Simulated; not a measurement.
**Cd4F: what a guessed cell relaxes into**

Aim: relax a trial structure of Cd4F and see where it ends.

Method: DFT PBE, scalar-relativistic, plane waves, PAW.

### Step 1. The structure to begin with

The structure is tetragonal, space group P4/mmm (No. 123). The conventional cell has a = 3.964 Å, b = 3.964 Å, c = 5.606 Å, α = 90.00°, β = 90.00°, γ = 90.00°. Cd (site symmetry 2mm) is surrounded by 2 F at 2.43 Å. F (site symmetry 4/mmm) has 8 Cd at 2.43 Å as nearest neighbours.

Structure file:

```
Cd F
1.0
     3.96436    0.00000    0.00000
     0.00000    3.96436    0.00000
     0.00000    0.00000    5.60645
Cd F
4 1
Direct
  0.50000 0.00000 0.25000
  0.00000 0.50000 0.75000
  0.50000 0.00000 0.75000
  0.00000 0.50000 0.25000
  0.00000 0.00000 0.00000
```

A structure generator made this guess: ordered vacancies on the anion sites of antifluorite (P4/mmm, No. 123). Its size is a rough estimate.

### Step 2. Probe: one point on a coarse mesh

File input.yaml:

```yaml
crystal:
  lattice:
    - [3.96435589, 0.0, 0.0]
    - [0.0, 3.96435589, 0.0]
    - [0.0, 0.0, 5.60644587]
  atoms:
    - { symbol: Cd, position: [0.5, 0.0, 0.25] }
    - { symbol: Cd, position: [0.0, 0.5, 0.75] }
    - { symbol: Cd, position: [0.5, 0.0, 0.75] }
    - { symbol: Cd, position: [0.0, 0.5, 0.25] }
    - { symbol: F, position: [0.0, 0.0, 0.0] }
basis:
  ecutwfc: 420
kpoints:
  mp_grid: { grid: [4, 4, 4] }
hamiltonian:
  xc: pbe
scf:
  occupations: { method: gaussian, width: 0.1 }
  lower_state_search: "off"
output:
  forces: true
  stress: true
  eigenvalues: true
```

Launch:

```bash
dft run input.yaml --threads 1 --pin off --max-ram 2048MiB --backend cpu --events-out ev --progress --plain --runs-dir out
```

The program printed, cut to the lines that bear on the results:

```text
[...]
SCF converged after 8 iterations
Free energy (F): -33823.703549 eV
[...]
E sigma→0 (E₀):  -33823.698316 eV
Entropy (-TS):   -0.010465 eV (-2.093 meV/atom)
Fermi energy:    15.194443 eV
[...]
--- Forces (eV/Å), atoms counted from 1 ---
  atom   1  Cd     0.00000000     0.00000000     1.43110129
  atom   2  Cd     0.00000000     0.00000000    -1.43110129
  atom   3  Cd     0.00000000     0.00000000    -1.43110129
  atom   4  Cd     0.00000000     0.00000000     1.43110129
  atom   5  F     -0.00000000     0.00000000     0.00000000
[...]
--- Stress (GPa, compression-positive) ---
       21.718796       0.000000       0.000000
        0.000000      21.718796       0.000000
        0.000000       0.000000      23.647455
  P = ⅓ Tr σ = 22.3617 GPa (223.617 kbar)
--- Band table (eV; the first three rows and the last of 18) ---
[...]
```

It took 4 s on 1 thread of Intel Xeon Platinum 8488C (Sapphire Rapids), shared host; peak memory 0.49 GiB.

Read-out: pressure 22.4 GPa, largest force 1.43 eV/Å, gap on this mesh none (metal). A cheap, loose relaxation comes first.

### Step 3. Spin check on a coarse mesh

input.yaml, as its differences from that of step 2:

```diff
@@ -10,3 +10,3 @@
     - { symbol: Cd, position: [0.0, 0.5, 0.25] }
-    - { symbol: F, position: [0.0, 0.0, 0.0] }
+    - { symbol: F, position: [0.0, 0.0, 0.0], spin: 1.0 }
 basis:
@@ -24 +24,4 @@
   eigenvalues: true
+  populations: true
+magnetization:
+  spin_polarized: true
```

Launch:

```bash
dft run input.yaml --threads 1 --pin off --max-ram 2048MiB --backend cpu --events-out ev --progress --plain --runs-dir out
```

The program printed, cut to the lines that bear on the results:

```text
[...]
SCF converged after 15 iterations
Magnetization: -0.0000 μB (43.5000 up, 43.5000 down)
Absolute magnetization: 0.0000 μB (∫|ρ↑−ρ↓|, with the PAW one-centre terms)
Spin contamination: 0.0000 ħ² per cell (⟨S²⟩ above its minimum at these occupations)
[...]
        0.000000      21.718700       0.000000
        0.000000       0.000000      23.647351
  P = ⅓ Tr σ = 22.3616 GPa (223.616 kbar)
--- Band table (eV; the first three rows and the last of 36) ---
[...]
--- Löwdin populations: 5 sites ---
  site symbol       q [e]    m [muB]
     0     Cd     19.4653     0.0000
     1     Cd     19.4653     0.0000
     2     Cd     19.4653     0.0000
     3     Cd     19.4653     0.0000
     4      F      7.7393     0.0000
  spilling = 0.016085 (of n_electrons = 87.000000)
```

Wall time 10 s (1 thread of Intel Xeon Platinum 8488C (Sapphire Rapids), shared host); peak memory 0.53 GiB.

Per atom:

```
atom  Löwdin electrons
 Cd1             19.47
 Cd2             19.47
 Cd3             19.47
 Cd4             19.47
  F5              7.74
```

The Löwdin counts miss 1.40 of the 87 electrons, which the atomic orbitals do not span, so they are no charges.

The same cell is solved with trial moments on F. The largest site moment that stays is 0.00 μB and the cell's total 0.00 μB. The workflow keeps spin only above 0.25 μB on a site, so the next run goes without spin.

(Part 1 of 4 ends here.)
